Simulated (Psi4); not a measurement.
# InCNClF (SMILES N#[C][In]([F])[Cl]) at wB97X-V/def2-SVP (core potential)

Aim: the energy change on altering one bond length of InCNClF at wB97X-V/def2-SVP (core potential), from 2 runs. 

The results are computed with Psi4 1.11.

3 further runs of the same task are left out: 2 that didn't finish, 1 set aside as unsound or not needed.

## (1) Starting point

The species is InCNClF (5 atoms), meant as a singlet with charge 0. SMILES: `N#[C][In]([F])[Cl]`. The shape is that of a PBE0-D4/def2-TZVP optimisation.

Bond lengths: N1–C2 1.152 Å, C2–In3 2.082 Å, In3–F4 1.924 Å, In3–Cl5 2.280 Å. Angles: N1–C2–In3 178.9°, C2–In3–F4 118.2°, C2–In3–Cl5 125.8°, F4–In3–Cl5 115.9°.

## (2) A single-point energy at wB97X-V/def2-SVP (core potential)

The input, calc.py:

```python
import psi4

psi4.set_memory('2200 MB')
psi4.set_num_threads(1)
psi4.set_output_file('output.dat', False)

molecule = psi4.geometry("""
N     -1.392600     1.451400     1.648800
C     -0.781900     0.784400     0.934900
In     0.330400    -0.389600    -0.376400
F      0.434400    -2.280900    -0.039700
Cl     1.459700     0.361000    -2.209100
symmetry c1
""")

options = {'basis': 'def2-SVP', 'puream': True, 'e_convergence': 1e-09, 'd_convergence': 1e-08, 'scf_type': 'pk', 'dft_radial_points': 99, 'dft_spherical_points': 590}
psi4.set_options(options)

E, wfn = psi4.energy("wb97x-v", return_wfn=True)
print('E =', round(E, 9))
```

Started as:

```
$ python calc.py
```

output.dat, shortened:

```text
[...]
    !!!  WARNING: ECP capability is in beta. Please check occupations closely.  !!!
[...]
  Running in c1 symmetry.
[...]
  Nuclear repulsion =  275.341192797407359
[...]
  Multiplicity = 1
[...]
  Nalpha       = 30
  Nbeta        = 30
[...]
    Number of basis functions: 86
[...]
   @RKS iter   1:  -842.47016724243588   -1.88091e+00   6.92797e-03 DIIS/ADIIS
[...]
   @RKS iter  13:  -842.63456913906975   -3.75167e-12   5.36829e-09 DIIS
[...]
    Orbital Energies [Eh]
    ---------------------
    Doubly Occupied:
       1A   -101.512612     2A    -24.731140     3A    -14.452098
       4A    -10.334817     5A     -9.576465     6A     -7.336445
       7A     -7.329790     8A     -7.329067     9A     -4.868345
      10A     -3.284704    11A     -3.275106    12A     -3.273219
      13A     -1.239833    14A     -1.049109    15A     -1.000576
      16A     -0.971895    17A     -0.967761    18A     -0.966031
      19A     -0.957854    20A     -0.922710    21A     -0.646083
      22A     -0.549064    23A     -0.512088    24A     -0.503676
      25A     -0.498254    26A     -0.479788    27A     -0.476849
      28A     -0.471265    29A     -0.453141    30A     -0.446781
[...]
  @RKS Final Energy:  -842.63456913906975
   => Energetics <=
    Nuclear Repulsion Energy =            275.3411927974073592
    One-Electron Energy =               -1782.4823948794858097
    Two-Electron Energy =                 713.2612084179833118
    DFT Exchange-Correlation Energy =     -48.9955180055332633
    Empirical Dispersion Energy =           0.0000000000000000
    VV10 Nonlocal Energy =                  0.2409425305587673
    Total Energy =                       -842.6345691390697539
[...]
 Multipole Moments:
 ------------------------------------------------------------------------------------
     Multipole            Electronic (a.u.)      Nuclear  (a.u.)        Total (a.u.)
 ------------------------------------------------------------------------------------
 L = 1.  Multiply by 2.5417464519 to convert [e a0] to [Debye]
 Dipole X            :         -0.0192920            0.3220593            0.3027673
 Dipole Y            :        -12.0380971           12.0493539            0.0112568
 Dipole Z            :          3.1398492           -3.5816097           -0.4417605
 Magnitude           :                                                    0.5356744
[...]
```

On the terminal:

```text
E = -842.634569139
```

It took 36 s on 1 thread of Intel Xeon 6975P-C (Granite Rapids), shared host; peak memory 0.85 GiB.

## (3) The distorted shape

The input, input.inp:

```
memory 2200 mb

molecule system {
  0 1
  N     -2.97782854     3.12086002     3.52047851
  C     -1.47757686     1.48230117     1.76670495
  In     0.62436551    -0.73623730    -0.71129291
  F      0.82089703    -4.31027632    -0.07502213
  Cl     2.75843322     0.68219113    -4.17459398
  units bohr
  symmetry c1
}

set puream true
set e_convergence 1e-09
set d_convergence 1e-08
set scf_type pk
set dft_radial_points 99
set dft_spherical_points 590

energy('wb97x-v/def2-SVP')
```

Started as:

```
$ psi4 input.inp input.out -n 1
```

input.out, shortened:

```text
[...]
    !!!  WARNING: ECP capability is in beta. Please check occupations closely.  !!!
[...]
  Running in c1 symmetry.
[...]
  Nuclear repulsion =  267.285799175865236
[...]
  Multiplicity = 1
[...]
  Nalpha       = 30
  Nbeta        = 30
[...]
    Number of basis functions: 86
[...]
   @RKS iter   1:  -842.36022263449172   -2.21439e+00   6.35723e-03 ADIIS/DIIS
[...]
   @RKS iter  14:  -842.49249637247647   -7.16227e-12   7.27324e-09 DIIS
[...]
    Orbital Energies [Eh]
    ---------------------
    Doubly Occupied:
       1A   -101.514224     2A    -24.732918     3A    -14.524511
       4A    -10.407115     5A     -9.578051     6A     -7.338112
       7A     -7.331324     8A     -7.330623     9A     -4.870942
      10A     -3.286973    11A     -3.277976    12A     -3.275936
      13A     -1.241398    14A     -1.002784    15A     -0.979689
      16A     -0.970261    17A     -0.968409    18A     -0.960555
      19A     -0.936933    20A     -0.924574    21A     -0.678985
      22A     -0.563810    23A     -0.511943    24A     -0.504231
      25A     -0.499638    26A     -0.468449    27A     -0.455584
      28A     -0.447066    29A     -0.417031    30A     -0.415191
[...]
  @RKS Final Energy:  -842.49249637247647
   => Energetics <=
    Nuclear Repulsion Energy =            267.2857991758652361
    One-Electron Energy =               -1766.2180259995063807
    Two-Electron Energy =                 704.9905766406573093
    DFT Exchange-Correlation Energy =     -48.7917288289010926
    Empirical Dispersion Energy =           0.0000000000000000
    VV10 Nonlocal Energy =                  0.2408826394083154
    Total Energy =                       -842.4924963724764666
[...]
 Multipole Moments:
 ------------------------------------------------------------------------------------
     Multipole            Electronic (a.u.)      Nuclear  (a.u.)        Total (a.u.)
 ------------------------------------------------------------------------------------
 L = 1.  Multiply by 2.5417464519 to convert [e a0] to [Debye]
 Dipole X            :          0.9227426           -0.6087164            0.3140262
 Dipole Y            :        -13.0622094           13.0659372            0.0037278
 Dipole Z            :          2.0373828           -2.4935464           -0.4561635
 Magnitude           :                                                    0.5538154
[...]
```

It took 38 s on 1 thread of Intel Xeon 6975P-C (Granite Rapids), shared host; peak memory 0.85 GiB.

## (4) Summary of results

At wB97X-V/def2-SVP (core potential):

```
                                                         quantity          value
                                        first shape: total energy  -842.63457 Eh
                                       first shape: dipole moment         1.36 D
                                         first shape: HOMO energy      -12.16 eV
                                         first shape: LUMO energy       -0.53 eV
                                       first shape: HOMO–LUMO gap       11.63 eV
                                    distorted shape: total energy  -842.49250 Eh
                                   distorted shape: dipole moment         1.41 D
                                     distorted shape: HOMO energy      -11.30 eV
                                     distorted shape: LUMO energy       -1.27 eV
                                   distorted shape: HOMO–LUMO gap       10.03 eV
energy change with the N1–C2 bond stretched from 1.152 to 1.498 Å       3.866 eV
```

In words: With the N1–C2 bond stretched from 1.152 to 1.498 Å the energy rises by 3.87 eV (373 kJ/mol). The first shape isn't relaxed at this level, so the change isn't measured from a minimum.
